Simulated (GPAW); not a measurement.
Crystal: MoSe.

```
Mo Se
1.0
     0.00000    2.89288    2.89288
     2.89288    0.00000    2.89288
     2.89288    2.89288    0.00000
Mo Se
1 1
Cartesian
  0.0000 0.0000 0.0000
  2.8929 2.8929 2.8929
```

The cell was built by a generator and needn't be a form met in nature.

- Program: GPAW 26.7.0
- Task: relaxation of cell and atoms
- Functional: PBE
- Dispersion: D3(op)
- Potentials or basis: GPAW PAW data sets (gpaw-data 1.2.1)
- Cutoff: 600 eV
- Basis: pw
- k mesh: 8 × 8 × 8
- Occupations: fermi-dirac, width 0.05 eV
- Spin: no spin polarisation

At the start: pressure -23.1 GPa; volume 24.21 Å³/atom.

Q: How do energy, volume and symmetry change on relaxing?

A: Over 5 steps the energy falls by 595.6 meV/atom and the volume is 17.33 Å³/atom (-28.4 %); space group Fm-3m (No. 225, to 0.05 Å).

Step by step:
```tsv
step	energy change (eV)	largest force (eV/Å)	pressure (GPa)	volume (Å³)
1	0.0000	0.0000	-23.09	48.42
2	-0.4932	0.0000	-21.75	44.93
3	-1.1640	0.0000	6.70	33.29
4	-1.1870	0.0000	-2.35	35.19
5	-1.1912	0.0000	-0.13	34.67
```

Final structure:
```
Mo Se
1.0
     0.00000    2.58796    2.58796
     2.58796    0.00000    2.58796
     2.58796    2.58796    0.00000
Mo Se
1 1
Direct
  0.00000 0.00000 0.00000
  0.50000 0.50000 0.50000
```

Caveat: the real-space grid changes only in steps as the cell moves; the volume moved by over 15 % at a fixed basis, so the end points are rough; pairwise dispersion overbinds metals, which lowers pressure and volume.

The GPAW run behind this (2 atoms in its input) took 43 s of wall time on one thread of AMD EPYC 9R45 (Zen 5). The host was shared, so the time is rough.
